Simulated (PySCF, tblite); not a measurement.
# C₄H₁₀B₂O₂Se: geometry, infrared bands and NMR shifts

Wanted: the infrared bands and NMR shifts of C₄H₁₀B₂O₂Se (`OB(O)B1CC[Se]CC1`), by calculation.

The runs use tblite 0.8.0 and PySCF 2.14.0, with density-fitted response routines of our own; the level of theory stands in each step. All values are computed, except where a source is named. Atoms count from 0, in the outputs and in this text.

## Step 1: The molecule as given

19 atoms, charge 0, multiplicity 1; geometry from: force field or distance geometry start.

Bonds of the start (Å): O0–B1 1.47, B1–O2 1.49, B1–B3 1.67, B3–C4 1.58, C4–C5 1.51, C5–Se6 1.95, Se6–C7 1.96, C7–C8 1.50, C8–B3 1.57, O0–H9 0.97, O2–H10 0.99, C4–H11 1.09, C4–H12 1.12, C5–H13 1.12, C5–H14 1.11, C7–H15 1.13, C7–H16 1.11, C8–H17 1.12, C8–H18 1.11.

## Step 2: Relaxing the molecule with GFN2-xTB

What the job is given:

```
{"job": {"kind": "relax", "xc": "GFN2-xTB", "basis": "xTB"}, "charge": 0, "multiplicity": 1}
O      2.323100    -1.271600    -1.415200
B      1.860400    -0.872100    -0.081500
O      2.867200    -0.092200     0.683600
B      0.279100    -0.338600    -0.019100
C      0.120000     1.227000     0.147800
C     -0.863300     1.804800    -0.841600
Se    -2.391800     0.618000    -1.054500
C     -2.238800    -0.804000     0.280200
C     -0.850500    -1.382200     0.301500
H      3.268400    -1.504300    -1.413200
H      3.154500     0.685400     0.135800
H     -0.238900     1.412200     1.165200
H      1.114200     1.730500     0.089100
H     -1.188300     2.796600    -0.446600
H     -0.335600     1.973200    -1.808600
H     -3.003300    -1.592200     0.031200
H     -2.443500    -0.362600     1.281400
H     -0.684600    -1.758700     1.339300
H     -0.757900    -2.259900    -0.367300
```

Started as:

```sh
$ OMP_NUM_THREADS=1 python probes_run.py task.json out
```

This one command runs all jobs of the session in turn.

Output:

```text
step      E/eV     max force
  0    -746.24832    3.996
  1    -746.72240    2.493
  2    -746.98776    1.748
  3    -747.06315    0.682
  4    -747.13172    0.634
  5    -747.15887    0.700
  6    -747.21081    0.605
  7    -747.24652    0.529
  8    -747.28494    0.522
  9    -747.31576    0.413
 10    -747.34195    0.452
 11    -747.36490    0.519
 12    -747.39838    0.638
 13    -747.44385    0.960
 14    -747.49565    0.738
 15    -747.55066    1.498
 16    -747.59318    1.198
 17    -747.64827    0.564
 18    -747.67421    0.599
 19    -747.69919    0.640
 20    -747.71520    0.355
 21    -747.72964    0.339
 22    -747.73953    0.585
 23    -747.74975    0.242
 24    -747.75982    0.299
 25    -747.77012    0.241
 26    -747.77482    0.193
 27    -747.78206    0.195
 28    -747.78627    0.222
 29    -747.79058    0.186
 30    -747.79464    0.185
 31    -747.79923    0.159
 32    -747.80398    0.270
 33    -747.80926    0.324
 34    -747.81528    0.299
 35    -747.82230    0.211
 36    -747.82879    0.165
 37    -747.83310    0.155
 38    -747.83596    0.130
 39    -747.83881    0.123
 40    -747.84179    0.123
 41    -747.84429    0.156
 42    -747.84614    0.139
 43    -747.84766    0.078
 44    -747.84904    0.083
 45    -747.85030    0.094
 46    -747.85142    0.125
 47    -747.85246    0.113
 48    -747.85351    0.073
 49    -747.85459    0.108
 50    -747.85580    0.098
 51    -747.85735    0.122
 52    -747.85931    0.127
 53    -747.86164    0.114
 54    -747.86398    0.113
 55    -747.86597    0.113
 56    -747.86730    0.091
 57    -747.86807    0.060
 58    -747.86846    0.038
 59    -747.86872    0.035
 60    -747.86899    0.041
 61    -747.86939    0.052
 62    -747.86976    0.042
 63    -747.87004    0.049
 64    -747.87026    0.036
 65    -747.87047    0.033
 66    -747.87069    0.032
 67    -747.87091    0.034
 68    -747.87115    0.035
 69    -747.87146    0.042
 70    -747.87189    0.046
 71    -747.87242    0.049
 72    -747.87301    0.054
 73    -747.87361    0.056
 74    -747.87430    0.064
 75    -747.87526    0.075
 76    -747.87675    0.101
 77    -747.87880    0.109
 78    -747.88109    0.105
 79    -747.88320    0.113
 80    -747.88455    0.127
 81    -747.88304    0.378
 82    -747.88743    0.089
 83    -747.88898    0.085
 84    -747.88969    0.375
 85    -747.89383    0.074
 86    -747.89483    0.059
 87    -747.89548    0.148
 88    -747.89620    0.068
 89    -747.89676    0.046
 90    -747.89796    0.054
 91    -747.89840    0.052
 92    -747.89871    0.042
 93    -747.89904    0.041
 94    -747.89936    0.049
 95    -747.89961    0.043
 96    -747.89988    0.034
 97    -747.90011    0.036
 98    -747.90031    0.034
 99    -747.90048    0.034
100    -747.90064    0.037
101    -747.90079    0.037
102    -747.90095    0.032
103    -747.90112    0.034
104    -747.90130    0.048
105    -747.90146    0.031
106    -747.90157    0.027
107    -747.90166    0.020
108    -747.90174    0.021
109    -747.90186    0.029
110    -747.90199    0.026
111    -747.90215    0.028
112    -747.90232    0.026
113    -747.90251    0.029
114    -747.90271    0.032
115    -747.90286    0.047
116    -747.90305    0.027
117    -747.90322    0.028
118    -747.90340    0.024
119    -747.90356    0.028
120    -747.90370    0.026
121    -747.90378    0.050
122    -747.90387    0.022
123    -747.90398    0.020
124    -747.90410    0.020
125    -747.90416    0.022
126    -747.90422    0.021
127    -747.90429    0.021
128    -747.90438    0.023
129    -747.90446    0.020
130    -747.90452    0.016
131    -747.90456    0.012
132    -747.90459    0.011
133    -747.90462    0.012
134    -747.90466    0.014
135    -747.90472    0.015
136    -747.90478    0.014
137    -747.90482    0.012
138    -747.90484    0.012
139    -747.90486    0.011
140    -747.90489    0.013
141    -747.90491    0.014
142    -747.90493    0.009
```

The steps of the relaxation: (not every step is listed)

| step | energy from step 0 (eV) | largest force (eV/Å) |
| --- | --- | --- |
| 0 | 0.0000 | 3.9956 |
| 1 | -0.4741 | 2.4928 |
| 2 | -0.7394 | 1.7481 |
| 3 | -0.8148 | 0.6820 |
| 4 | -0.8834 | 0.6343 |
| 5 | -0.9105 | 0.7001 |
| 6 | -0.9625 | 0.6053 |
| 7 | -0.9982 | 0.5293 |
| 8 | -1.0366 | 0.5220 |
| 20 | -1.4669 | 0.3549 |
| 32 | -1.5557 | 0.2698 |
| 44 | -1.6007 | 0.0832 |
| 56 | -1.6190 | 0.0911 |
| 68 | -1.6228 | 0.0345 |
| 80 | -1.6362 | 0.1273 |
| 92 | -1.6504 | 0.0419 |
| 104 | -1.6530 | 0.0482 |
| 116 | -1.6547 | 0.0274 |
| 128 | -1.6561 | 0.0234 |
| 137 | -1.6565 | 0.0119 |
| 138 | -1.6565 | 0.0119 |
| 139 | -1.6565 | 0.0108 |
| 140 | -1.6566 | 0.0132 |
| 141 | -1.6566 | 0.0139 |
| 142 | -1.6566 | 0.0093 |

Distances of close pairs at the start and the end, largest changes first:

| bond | before (Å) | after (Å) | change (Å) |
| --- | --- | --- | --- |
| B1–O2 | 1.486 | 1.363 | -0.123 |
| O0–B1 | 1.467 | 1.363 | -0.104 |
| C7–H15 | 1.126 | 1.092 | -0.034 |
| C5–Se6 | 1.947 | 1.980 | +0.033 |
| O2–H10 | 0.994 | 0.961 | -0.033 |
| C5–H13 | 1.116 | 1.092 | -0.024 |
| C4–H12 | 1.116 | 1.093 | -0.023 |
| C5–H14 | 1.114 | 1.091 | -0.023 |

The final coordinates are the input of the step that follows.

## Step 3: Harmonic vibrations with GFN2-xTB

What the job is given:

```
{"job": {"kind": "ir", "xc": "GFN2-xTB", "basis": "xTB"}, "charge": 0, "multiplicity": 1}
O      2.575459    -0.723193    -1.365229
B      2.036397    -0.556629    -0.124638
O      2.789335    -0.736091     0.997321
B      0.414347    -0.122624     0.021079
C     -0.074524     1.386721     0.049093
C     -1.173755     1.663993    -0.974292
Se    -2.840747     0.648722    -0.641543
C     -2.082969    -0.721045     0.561662
C     -0.723636    -1.217655     0.094790
H      3.502737    -0.970796    -1.406155
H      3.710067    -0.977704     0.868037
H     -0.462976     1.614406     1.047598
H      0.727923     2.104596    -0.137247
H     -1.468825     2.715362    -0.969323
H     -0.834333     1.401393    -1.977714
H     -2.829774    -1.517430     0.579652
H     -2.018723    -0.277988     1.557246
H     -0.429129    -2.054940     0.734569
H     -0.826678    -1.649846    -0.907204
```

Output:

```text
mode    cm-1     km/mol
  1      18.4      0.49
  2      29.6      0.01
  3      79.0      3.88
  4     104.5      6.35
  5     159.4      3.69
  6     194.4      1.19
  7     207.8      1.15
  8     314.0      0.68
  9     347.4      3.70
 10     455.9      3.16
 11     475.5     13.72
 12     502.3     22.55
 13     535.8      9.78
 14     553.7     33.21
 15     565.5      0.33
 16     572.8     26.29
 17     626.0    329.34
 18     737.0     76.00
 19     792.3      6.34
 20     847.6     33.74
 21     860.5     18.43
 22     931.8    115.15
 23     935.4    161.89
 24     981.6      4.68
 25     998.2     19.28
 26    1043.6     12.67
 27    1048.8      4.40
 28    1057.8     12.37
 29    1099.5     24.52
 30    1151.7     15.05
 31    1171.4     17.87
 32    1178.5    364.22
 33    1232.0     91.58
 34    1232.9     27.67
 35    1237.9     25.71
 36    1280.5     22.83
 37    1297.4      0.96
 38    1432.4     10.99
 39    1444.2      6.28
 40    1450.4      2.44
 41    1473.3      3.38
 42    2926.9     20.13
 43    2933.0     17.31
 44    2947.1     20.76
 45    2949.3     17.36
 46    2955.6     31.44
 47    2961.4      8.55
 48    2963.5     43.12
 49    2969.7     62.29
 50    3549.1      2.09
 51    3550.2     15.31
```

The strongest bands and the atoms that carry them (share of the mass-weighted mode):

| cm⁻¹ | km/mol | atoms |
| --- | --- | --- |
| 626 | 329.3 | B1 27 %, H9 27 %, H10 26 %, O0 10 % |
| 737 | 76.0 | C8 21 %, B3 20 %, H17 14 % |
| 932 | 115.2 | B3 29 %, H9 20 %, O0 15 % |
| 935 | 161.9 | H10 42 %, H9 26 % |
| 1178 | 364.2 | B1 69 %, O0 14 %, O2 14 % |
| 1232 | 91.6 | B1 54 %, H9 10 %, H10 10 % |
| 2964 | 43.1 | H14 50 %, H16 11 %, H13 11 %, H15 10 % |
| 2970 | 62.3 | H12 76 % |

## Step 4: Shielding tensors: PBE0/pcSseg-1

The job, as its differences from that of step 3:

```diff
@@ -1,2 +1,2 @@
-{"job": {"kind": "ir", "xc": "GFN2-xTB", "basis": "xTB"}, "charge": 0, "multiplicity": 1}
+{"job": {"kind": "nmr", "xc": "PBE0", "basis": "pcSseg-1"}, "charge": 0, "multiplicity": 1}
 O      2.575459    -0.723193    -1.365229
```

Method: GIAO PBE0/pcSseg-1 NMR shielding, non-relativistic, gas phase.

Output:

```text
coarse grid: 73496 points
cycle   1  E = -2759.0772163597  dE =  9.490e-02  |g| = 1.106e+00  |ddm| = 4.116e+00
cycle   2  E = -2758.9766155900  dE =  1.006e-01  |g| = 1.248e+00  |ddm| = 1.684e+00
cycle   3  E = -2759.2363286710  dE = -2.597e-01  |g| = 1.725e-01  |ddm| = 1.035e+00
cycle   4  E = -2759.2413343465  dE = -5.006e-03  |g| = 3.455e-02  |ddm| = 1.299e-01
cycle   5  E = -2759.2415564657  dE = -2.221e-04  |g| = 1.107e-02  |ddm| = 3.920e-02
cycle   6  E = -2759.2415853848  dE = -2.892e-05  |g| = 1.915e-03  |ddm| = 1.059e-02
cycle   7  E = -2759.2415858879  dE = -5.031e-07  |g| = 9.283e-04  |ddm| = 2.285e-03
final grid: 156464 points
cycle   8  E = -2759.2415330197  dE =  1.400e-07  |g| = 1.415e-03  |ddm| = 3.891e-03
cycle   9  E = -2759.2415324277  dE =  5.920e-07  |g| = 2.166e-03  |ddm| = 3.390e-03
cycle  10  E = -2759.2415334892  dE = -1.062e-06  |g| = 8.615e-05  |ddm| = 1.945e-03
cycle  11  E = -2759.2415334910  dE = -1.726e-09  |g| = 2.140e-05  |ddm| = 1.108e-04
cycle  12  E = -2759.2415334910  dE = -7.913e-11  |g| = 5.940e-06  |ddm| = 1.864e-05
converged SCF energy = -2759.2415334910

GIAO shielding tensors (ppm)
atom      isotropic    diamagn.    paramagn.     s11        s22        s33       span
  0 O      204.034     385.031    -180.997    115.474    246.772    249.855    134.381
  1 B       69.643     198.974    -129.332     40.556     63.352    105.020     64.463
  2 O      204.235     384.473    -180.238    115.316    247.606    249.784    134.469
  3 B        2.744     190.002    -187.258    -67.721    -56.793    132.745    200.466
  4 C      161.590     249.385     -87.796    143.951    154.325    186.493     42.543
  5 C      168.505     244.790     -76.285    147.350    171.983    186.182     38.832
  6 Se    1638.564    2995.859   -1357.295   1412.687   1514.530   1988.475    575.788
  7 C      163.864     244.916     -81.052    152.037    165.086    174.469     22.432
  8 C      151.908     250.614     -98.706    125.726    151.197    178.801     53.074
  9 H       28.256      29.353      -1.097     22.901     23.971     37.895     14.995
 10 H       28.294      29.272      -0.978     22.937     24.067     37.878     14.941
 11 H       30.284      30.520      -0.236     24.717     29.817     36.316     11.600
 12 H       29.176      30.918      -1.742     24.531     27.219     35.779     11.249
 13 H       28.892      28.331       0.561     22.240     27.288     37.148     14.908
 14 H       29.204      29.422      -0.218     22.637     27.855     37.120     14.482
 15 H       29.402      28.574       0.829     23.324     27.358     37.524     14.200
 16 H       28.824      29.571      -0.748     22.681     27.359     36.431     13.750
 17 H       29.134      30.789      -1.655     23.216     28.054     36.133     12.917
 18 H       30.105      30.333      -0.227     25.171     29.656     35.489     10.318
```

Wall time 51 s (1 thread of Arm Neoverse V2, shared host); peak memory 1 GiB.

The references, computed at this level on geometries of the same kind, shield at (ppm): 1H TMS 31.72, 13C TMS 186.9, 17O H2O 336.1, 11B BF3·OEt2 100.1, 77Se Me2Se 1758. Their shielding less the atom's gives the shift. The references are single molecules in the gas phase, so shifts against H2O, NH3, PH3, H3PO4 or CFCl3 are not on the usual liquid scales and can be off by tens of ppm. Atoms listed in one row are averaged.

| atoms | environment | σ (ppm) | δ (ppm) |
| --- | --- | --- | --- |
| C4, C8 | sp3 CH2 bonded to B | 156.7 | 30.2 |
| C5, C7 | sp3 CH2 bonded to Se | 166.2 | 20.7 |
| H9, H10 | hydrogen on an oxygen bonded to B | 28.27 | 3.44 |
| H13, H14, H15, H16 | hydrogen on an sp3 CH2 bonded to Se | 29.08 | 2.64 |
| H11, H12, H17, H18 | hydrogen on an sp3 CH2 bonded to B | 29.67 | 2.04 |
| O0, O2 | oxygen bonded to B, H | 204.1 | 131.9 |
| B3 | boron bonded to 2 C, B, in a 6-membered ring | 2.7 | 97.3 |
| B1 | boron bonded to B, 2 O | 69.6 | 30.4 |
| Se6 | selenium bonded to 2 C, in a 6-membered ring | 1639 | 120 |

The run also stored atomic charges by several schemes (e):

| atoms | Mulliken | IAO | Hirshfeld | ESP fit |
| --- | --- | --- | --- | --- |
| O0, O2 | -0.43 | -0.54 | -0.27 | -0.72 |
| B1 | 0.43 | 0.40 | 0.18 | 0.37 |
| B3 | 0.39 | 0.20 | 0.15 | 0.69 |
| C4, C8 | -0.45 | -0.39 | -0.14 | -0.52 |
| C5, C7 | -0.28 | -0.35 | -0.08 | -0.15 |
| Se6 | -0.14 | 0.07 | 0.00 | -0.23 |

Mayer bond orders: O0–B1 1.23, B1–O2 1.22, B1–B3 0.93, B3–C4 0.98, C4–C5 1.04, C5–Se6 1.00, Se6–C7 1.03, C7–C8 1.03, C8–B3 0.98.

Ring of atoms B3, C4, C5, Se6, C7, C8: NICS(0) -1.5, NICS(1) -2.5, NICS(1)zz 2.5 ppm (means of both faces).

## Step 5: Results

| quantity | value |
| --- | --- |
| strongest single infrared mode (GFN2-xTB) | 1178 cm⁻¹, 364 km/mol |
| zero-point energy (GFN2-xTB) | 90.6 kcal/mol |
| 13C shifts against TMS (PBE0/pcSseg-1, means over atoms taken as alike) | 30.2, 20.7 ppm |
| 1H shifts against TMS (PBE0/pcSseg-1, means over atoms taken as alike) | 3.44, 2.64, 2.04 ppm |
| 17O shifts against H2O (PBE0/pcSseg-1, means over atoms taken as alike) | 131.9 ppm |
| 11B shifts against BF3·OEt2 (PBE0/pcSseg-1) | 97.3, 30.4 ppm |
| 77Se shifts against Me2Se (PBE0/pcSseg-1) | 120 ppm |

What this shows: The optimisation took 142 steps and gained 1.657 eV; among the close pairs (by a distance rule), B1–O2 changed most, from 1.486 to 1.363 Å. No mode is imaginary among the 51: a minimum at this level. The strongest single mode, at 1178 cm⁻¹, moves mainly B1. GFN2-xTB is a fitted tight-binding method: band positions and strengths are rough. Its intensities can rank the bands wrongly. At PBE0/pcSseg-1: The largest span, 576 ppm, is at Se6, where the paramagnetic term is -1357 ppm. Spin-orbit coupling is left out, which matters for shieldings and couplings at and beside the heavy atoms.
